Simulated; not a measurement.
# ScGa3: the cost of one run

Computed with an electronic-structure code (DFT PBE, scalar-relativistic, plane waves, PAW, unless a step's input says otherwise).

1 further run of the same task is left out (set aside as unsound or not needed).

## 1. The starting structure

The structure is cubic, space group Pm-3m (No. 221). The conventional cell has a = 4.105 Å, b = 4.105 Å, c = 4.105 Å, α = 90.00°, β = 90.00°, γ = 90.00°. Around Sc (site symmetry m-3m) lie 12 Al at 2.90 Å. Al (site symmetry 4/mmm) is surrounded by 4 Sc at 2.90 Å and 8 Al at 2.90 Å.

Coordinates:

```
Sc Al
1.0
     4.10533    0.00000    0.00000
     0.00000    4.10533    0.00000
     0.00000    0.00000    4.10533
Sc Al
1 3
Direct
  0.00000 0.00000 0.00000
  0.50000 0.00000 0.50000
  0.00000 0.50000 0.50000
  0.50000 0.50000 0.00000
```

It goes back to an entry of the Materials Project.

This cell was relaxed beforehand with the same method: volume 17.30 Å³/atom, gap on the mesh none (metal).

## 2. The substitution Al → Ga

The start of ScGa3: fractional positions of relaxed ScAl3, cell scaled by 1.004, a guess from tabulated radii.

## 3. A first look at the start (ScGa3)

File input.yaml:

```yaml
crystal:
  lattice:
    - [4.1208884677, 0.0, 0.0]
    - [0.0, 4.1208884677, 0.0]
    - [0.0, 0.0, 4.1208884677]
  atoms:
    - { symbol: Sc, position: [0.0, 0.0, 0.0] }
    - { symbol: Ga, position: [0.5, 0.0, 0.5] }
    - { symbol: Ga, position: [0.0, 0.5, 0.5] }
    - { symbol: Ga, position: [0.5, 0.5, 0.0] }
basis:
  ecutwfc: 420
kpoints:
  mp_grid: { grid: [4, 4, 4] }
hamiltonian:
  xc: pbe
scf:
  occupations: { method: gaussian, width: 0.1 }
output:
  forces: true
  stress: true
  eigenvalues: true
```

The run is started by

```
dft run input.yaml --threads 1 --pin off --max-ram 2560MiB --backend cpu --events-out ev --progress --plain --runs-dir out
```

What time and memory should one allow on 1 thread of Oxide Virtual Turin-like (Zen 5), shared host?

About 2 s, with a peak of 0.36 GiB.
